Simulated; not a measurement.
# C3H9Cl2Ta: geometry at several levels

Wanted for C3H9Cl2Ta: geometry at several levels.

Method: the levels named in each step.

## 1. Starting point

Bond lengths: C1–Ta2 2.293 Å, Ta2–C3 2.230 Å, Ta2–C4 2.294 Å, Ta2–Cl5 2.280 Å, Ta2–Cl6 2.242 Å, C1–H7 1.090 Å, C1–H8 1.088 Å, C1–H9 1.090 Å, C3–H10 1.095 Å, C3–H11 1.089 Å, C3–H12 1.090 Å, C4–H13 1.090 Å, C4–H14 1.088 Å, C4–H15 1.090 Å. Angles (14 of 28 angles, heavy atoms first): C1–Ta2–C3 85.8°, C1–Ta2–C4 111.7°, C1–Ta2–Cl5 85.7°, C1–Ta2–Cl6 124.1°, C3–Ta2–C4 85.6°, C3–Ta2–Cl5 164.7°, C3–Ta2–Cl6 94.1°, C4–Ta2–Cl5 85.7°, C4–Ta2–Cl6 124.1°, Cl5–Ta2–Cl6 101.2°, Ta2–C1–H7 111.3°, Ta2–C1–H8 114.5°, Ta2–C1–H9 107.8°, Ta2–C3–H10 110.7°.

Structure file:

```xyz
15

C     2.0986   -0.4055   -0.9609
Ta    0.0132    0.0774   -0.1386
C     0.0492    1.8229   -1.5252
C    -1.6432   -0.7444   -1.4959
Cl    0.0727   -2.0158    0.7642
Cl   -0.3600    1.3283    1.6847
H     2.7530   -0.7892   -0.1782
H     2.6007    0.4335   -1.4390
H     1.9879   -1.1943   -1.7056
H     0.8260    2.5362   -1.2304
H    -0.8846    2.3813   -1.4750
H     0.2107    1.6356   -2.5868
H    -2.4111   -1.2570   -0.9166
H    -2.1322    0.0048   -2.1157
H    -1.1927   -1.4824   -2.1604
```

## 2. A rough first relaxation, PBE-D4/def2-SVP

File input.yaml:

```yaml
crystal:
  periodic: [false, false, false]
  atoms:
    - { symbol: C, position_ang: [2.09861, -0.40549, -0.96094] }
    - { symbol: Ta, position_ang: [0.01319, 0.07742, -0.13855] }
    - { symbol: C, position_ang: [0.04921, 1.82289, -1.52525] }
    - { symbol: C, position_ang: [-1.64317, -0.74443, -1.49593] }
    - { symbol: Cl, position_ang: [0.07275, -2.01583, 0.76419] }
    - { symbol: Cl, position_ang: [-0.36004, 1.32829, 1.68471] }
    - { symbol: H, position_ang: [2.75299, -0.78924, -0.17823] }
    - { symbol: H, position_ang: [2.60071, 0.43351, -1.43896] }
    - { symbol: H, position_ang: [1.98794, -1.19431, -1.70563] }
    - { symbol: H, position_ang: [0.82598, 2.53623, -1.2304] }
    - { symbol: H, position_ang: [-0.88461, 2.38128, -1.47498] }
    - { symbol: H, position_ang: [0.21066, 1.63556, -2.58684] }
    - { symbol: H, position_ang: [-2.4111, -1.25702, -0.91658] }
    - { symbol: H, position_ang: [-2.13218, 0.00479, -2.11566] }
    - { symbol: H, position_ang: [-1.19272, -1.48242, -2.16039] }
basis:
  gaussian: { orbitals: def2-SVP }
hamiltonian:
  xc: pbe
  dispersion: d4
relax:
  f_tol: 0.03
  max_steps: 200
```

The run is started by

```bash
> dft run input.yaml --threads 4 --pin off --max-ram 10240MiB --backend cpu --events-out ev --progress --plain --runs-dir out
```

What it wrote, shortened:

```text
Warning: RAYON_NUM_THREADS=4 ignored (pool sized by the plan → 4); use --threads N
[...]
Functional definition: PBE
[...]
1690 factors; their error is unknown
[...]
mean field -29833.03393410 eV, -1096.3437755214 hartree, gradient 5.1e-5 eV, S^2 0.000000; 0 other end points of the search recorded, 0 dependent functions left out
[...]
reference -29833.03399323 eV, -1096.3437776945 hartree; 37, 37 occupied and 118, 118 virtual orbitals, 1690 factors
relax step   1: F+E_penalty+E_count = -29833.39500066 eV  Δ(F+E_penalty+E_count) = +0.000e0 eV  max|allowed force component| = 3.126e0 eV/Å  Δτ_max = 0.0000 Å  (33 SCF iters, accepted)
[...]
relax step   3: F+E_penalty+E_count = -29833.88336941 eV  Δ(F+E_penalty+E_count) = -1.438e-1 eV  max|allowed force component| = 2.314e-1 eV/Å  Δτ_max = 0.1354 Å  (38 SCF iters, accepted)
[...]
relax step   5: F+E_penalty+E_count = -29833.91655037 eV  Δ(F+E_penalty+E_count) = -1.323e-2 eV  max|allowed force component| = 8.390e-2 eV/Å  Δτ_max = 0.0948 Å  (31 SCF iters, accepted)
[...]
relax step   7: F+E_penalty+E_count = -29833.92144215 eV  Δ(F+E_penalty+E_count) = -4.892e-3 eV  max|allowed force component| = 3.537e-2 eV/Å  Δτ_max = 0.0406 Å  (32 SCF iters, accepted)
[...]
relax step   9: F+E_penalty+E_count = -29833.92548905 eV  Δ(F+E_penalty+E_count) = -6.867e-4 eV  max|allowed force component| = 6.242e-2 eV/Å  Δτ_max = 0.0433 Å  (32 SCF iters, accepted)
[...]
reference -29833.55511543 eV, -1096.3629285820 hartree; 37, 37 occupied and 118, 118 virtual orbitals, 1690 factors
Total energy: -29833.92601585 eV, -1096.3765589213 hartree
Atom 0 at     2.078840    -0.249710    -0.829045 Å, force     0.001086     0.008010    -0.000070 eV/Å
Atom 1 at     0.024680     0.013879    -0.185515 Å, force    -0.000718    -0.009206    -0.017497 eV/Å
Atom 2 at     0.101061     1.565247    -1.710168 Å, force     0.000896     0.002803     0.011924 eV/Å
Atom 3 at    -1.690685    -0.591759    -1.366596 Å, force     0.002133     0.005518     0.002282 eV/Å
Atom 4 at     0.149683    -2.274699     0.400037 Å, force    -0.002029     0.001891    -0.000405 eV/Å
Atom 5 at    -0.359535     1.317380     1.680979 Å, force    -0.000262     0.001985     0.002352 eV/Å
Atom 6 at     2.639405    -0.832270    -0.068525 Å, force     0.002701    -0.000264    -0.000331 eV/Å
Atom 7 at     2.589386     0.720074    -0.996776 Å, force     0.003008    -0.000463     0.001950 eV/Å
Atom 8 at     2.096706    -0.822345    -1.782551 Å, force    -0.003133    -0.003517     0.002424 eV/Å
Atom 9 at     0.909856     2.279979    -1.437716 Å, force    -0.000137    -0.000733    -0.003615 eV/Å
Atom 10 at    -0.862603     2.122035    -1.688796 Å, force    -0.001565    -0.002468    -0.002078 eV/Å
Atom 11 at     0.278671     1.225458    -2.750637 Å, force     0.000716     0.000138    -0.000634 eV/Å
Atom 12 at    -2.327848    -1.283589    -0.777286 Å, force    -0.003402    -0.001817     0.000592 eV/Å
Atom 13 at    -2.298219     0.275816    -1.694240 Å, force    -0.002447     0.002031     0.001548 eV/Å
Atom 14 at    -1.341178    -1.134267    -2.272605 Å, force     0.003155    -0.003908     0.001556 eV/Å
Dipole moment:     0.018148     0.206709    -0.259080 e Å
```


Relaxation path:

| step | E - E(step 1) (eV) | largest force component (eV/Å) |
| --- | --- | --- |
| 1 | 0.0000 | 3.1261 |
| 2 | -0.3446 | 1.9706 |
| 3 | -0.4884 | 0.2314 |
| 4 | -0.5083 | 0.1197 |
| 5 | -0.5215 | 0.0839 |
| 6 | -0.5207 | 0.1520 |
| 7 | -0.5264 | 0.0354 |
| 8 | -0.5298 | 0.0781 |
| 9 | -0.5305 | 0.0624 |
| 10 | -0.5303 | 0.0385 |
| 11 | -0.5310 | 0.0175 |

Step 1 is the start. Steps 6, 10 were tried and not accepted.

Before: Bond lengths: C1–Ta2 2.293 Å, Ta2–C3 2.230 Å, Ta2–C4 2.294 Å, Ta2–Cl5 2.280 Å, Ta2–Cl6 2.242 Å, C1–H7 1.090 Å, C1–H8 1.088 Å, C1–H9 1.090 Å, C3–H10 1.095 Å, C3–H11 1.089 Å, C3–H12 1.090 Å, C4–H13 1.090 Å, C4–H14 1.088 Å, C4–H15 1.090 Å. Angles (14 of 28 angles, heavy atoms first): C1–Ta2–C3 85.8°, C1–Ta2–C4 111.7°, C1–Ta2–Cl5 85.7°, C1–Ta2–Cl6 124.1°, C3–Ta2–C4 85.6°, C3–Ta2–Cl5 164.7°, C3–Ta2–Cl6 94.1°, C4–Ta2–Cl5 85.7°, C4–Ta2–Cl6 124.1°, Cl5–Ta2–Cl6 101.2°, Ta2–C1–H7 111.3°, Ta2–C1–H8 114.5°, Ta2–C1–H9 107.8°, Ta2–C3–H10 110.7°.

After: Bond lengths: C1–Ta2 2.169 Å, Ta2–C3 2.176 Å, Ta2–C4 2.169 Å, Ta2–Cl5 2.366 Å, Ta2–Cl6 2.309 Å, C1–H7 1.110 Å, C1–H8 1.109 Å, C1–H9 1.112 Å, C3–H10 1.113 Å, C3–H11 1.113 Å, C3–H12 1.109 Å, C4–H13 1.110 Å, C4–H14 1.109 Å, C4–H15 1.112 Å. Angles (14 of 28 angles, heavy atoms first): C1–Ta2–C3 81.1°, C1–Ta2–C4 123.6°, C1–Ta2–Cl5 84.6°, C1–Ta2–Cl6 117.8°, C3–Ta2–C4 81.1°, C3–Ta2–Cl5 149.4°, C3–Ta2–Cl6 99.8°, C4–Ta2–Cl5 84.6°, C4–Ta2–Cl6 117.8°, Cl5–Ta2–Cl6 110.8°, Ta2–C1–H7 109.8°, Ta2–C1–H8 112.0°, Ta2–C1–H9 109.4°, Ta2–C3–H10 108.2°.

## 3. Relaxation, HF/def2-SVP

File input.yaml:

```yaml
crystal:
  periodic: [false, false, false]
  atoms:
    - { symbol: C, position_ang: [2.07884026, -0.24970952, -0.82904522] }
    - { symbol: Ta, position_ang: [0.02468024, 0.01387905, -0.18551478] }
    - { symbol: C, position_ang: [0.10106146, 1.56524723, -1.71016847] }
    - { symbol: C, position_ang: [-1.69068517, -0.59175941, -1.36659596] }
    - { symbol: Cl, position_ang: [0.1496828, -2.27469887, 0.40003739] }
    - { symbol: Cl, position_ang: [-0.35953543, 1.3173802, 1.68097851] }
    - { symbol: H, position_ang: [2.63940524, -0.83226983, -0.06852451] }
    - { symbol: H, position_ang: [2.58938571, 0.72007351, -0.99677601] }
    - { symbol: H, position_ang: [2.09670557, -0.82234534, -1.78255068] }
    - { symbol: H, position_ang: [0.90985626, 2.27997904, -1.43771607] }
    - { symbol: H, position_ang: [-0.86260294, 2.12203544, -1.68879571] }
    - { symbol: H, position_ang: [0.27867114, 1.22545836, -2.75063723] }
    - { symbol: H, position_ang: [-2.32784824, -1.28358877, -0.77728614] }
    - { symbol: H, position_ang: [-2.29821902, 0.27581551, -1.69424027] }
    - { symbol: H, position_ang: [-1.34117788, -1.13426661, -2.27260485] }
basis:
  gaussian: { orbitals: def2-SVP }
hamiltonian:
  xc: hf
relax:
  f_tol: 0.004
  max_steps: 150
```

The run is started by

```bash
> dft run input.yaml --threads 4 --pin off --max-ram 10240MiB --backend cpu --events-out ev --progress --plain --runs-dir out
```

What it wrote, shortened:

```text
Warning: RAYON_NUM_THREADS=4 ignored (pool sized by the plan → 4); use --threads N
[...]
Functional definition: HF
[...]
1673 factors; integrals over basis functions are off by at most 3.4e-4 eV
[...]
mean field -29767.70769901 eV, -1093.9430806615 hartree, gradient 1.2e-5 eV, S^2 0.000000; 0 other end points of the search recorded, 0 dependent functions left out
[...]
reference -29767.70769901 eV, -1093.9430806615 hartree; 37, 37 occupied and 118, 118 virtual orbitals, 1673 factors
relax step   1: F+E_penalty+E_count = -29767.70769901 eV  Δ(F+E_penalty+E_count) = +0.000e0 eV  max|allowed force component| = 7.589e-1 eV/Å  Δτ_max = 0.0000 Å  (43 SCF iters, accepted)
[...]
relax step   3: F+E_penalty+E_count = -29767.78507225 eV  Δ(F+E_penalty+E_count) = -2.681e-2 eV  max|allowed force component| = 9.574e-2 eV/Å  Δτ_max = 0.0572 Å  (38 SCF iters, accepted)
[...]
Atom 5 at    -0.361537     1.336632     1.682244 Å, force    -0.000062     0.000262     0.000129 eV/Å
Atom 6 at     2.628251    -0.857012    -0.132824 Å, force    -0.000189    -0.000089    -0.000071 eV/Å
Atom 7 at     2.580248     0.632029    -1.111529 Å, force    -0.000226    -0.000075    -0.000078 eV/Å
Atom 8 at     2.018808    -0.905970    -1.790490 Å, force    -0.000218     0.000036     0.000332 eV/Å
Atom 9 at     0.878389     2.368735    -1.387378 Å, force     0.000288    -0.000238     0.000341 eV/Å
Atom 10 at    -0.864054     2.210539    -1.635821 Å, force    -0.000259    -0.000300     0.000213 eV/Å
Atom 11 at     0.261040     1.337602    -2.685835 Å, force    -0.000017     0.000288    -0.000299 eV/Å
Atom 12 at    -2.294881    -1.304285    -0.834900 Å, force     0.000191    -0.000040     0.000130 eV/Å
Atom 13 at    -2.241547     0.194496    -1.798335 Å, force     0.000276    -0.000138    -0.000113 eV/Å
Atom 14 at    -1.251373    -1.202226    -2.256994 Å, force     0.000114     0.000087     0.000375 eV/Å
Dipole moment:     0.031756     0.272745    -0.396487 e Å
```

Run time: 27 s. Hardware: 4 threads of Arm Neoverse V1, shared host; peak memory 0.47 GiB.

Relaxation path:

```
step  E - E(step 1) (eV)  largest force component (eV/Å)
   1              0.0000                          0.7589
   2             -0.0506                          0.5555
   3             -0.0774                          0.0957
   4             -0.0808                          0.0434
   5             -0.0842                          0.0713
   6             -0.0851                          0.0492
   7             -0.0851                          0.0464
   8             -0.0852                          0.0273
   9             -0.0853                          0.0072
  10             -0.0853                          0.0016
```

Step 1 is the start.

Before: Bond lengths: C1–Ta2 2.169 Å, Ta2–C3 2.176 Å, Ta2–C4 2.169 Å, Ta2–Cl5 2.366 Å, Ta2–Cl6 2.309 Å, C1–H7 1.110 Å, C1–H8 1.109 Å, C1–H9 1.112 Å, C3–H10 1.113 Å, C3–H11 1.113 Å, C3–H12 1.109 Å, C4–H13 1.110 Å, C4–H14 1.109 Å, C4–H15 1.112 Å. Angles (14 of 28 angles, heavy atoms first): C1–Ta2–C3 81.1°, C1–Ta2–C4 123.6°, C1–Ta2–Cl5 84.6°, C1–Ta2–Cl6 117.8°, C3–Ta2–C4 81.1°, C3–Ta2–Cl5 149.4°, C3–Ta2–Cl6 99.8°, C4–Ta2–Cl5 84.6°, C4–Ta2–Cl6 117.8°, Cl5–Ta2–Cl6 110.8°, Ta2–C1–H7 109.8°, Ta2–C1–H8 112.0°, Ta2–C1–H9 109.4°, Ta2–C3–H10 108.2°.

After: Bond lengths: C1–Ta2 2.170 Å, Ta2–C3 2.195 Å, Ta2–C4 2.170 Å, Ta2–Cl5 2.404 Å, Ta2–Cl6 2.326 Å, C1–H7 1.092 Å, C1–H8 1.090 Å, C1–H9 1.096 Å, C3–H10 1.095 Å, C3–H11 1.095 Å, C3–H12 1.093 Å, C4–H13 1.092 Å, C4–H14 1.090 Å, C4–H15 1.096 Å. Angles (14 of 28 angles, heavy atoms first): C1–Ta2–C3 83.0°, C1–Ta2–C4 120.3°, C1–Ta2–Cl5 86.1°, C1–Ta2–Cl6 119.6°, C3–Ta2–C4 83.0°, C3–Ta2–Cl5 157.9°, C3–Ta2–Cl6 96.9°, C4–Ta2–Cl5 86.1°, C4–Ta2–Cl6 119.6°, Cl5–Ta2–Cl6 105.2°, Ta2–C1–H7 110.5°, Ta2–C1–H8 112.8°, Ta2–C1–H9 107.9°, Ta2–C3–H10 109.6°.

[end of part 1 of 2]
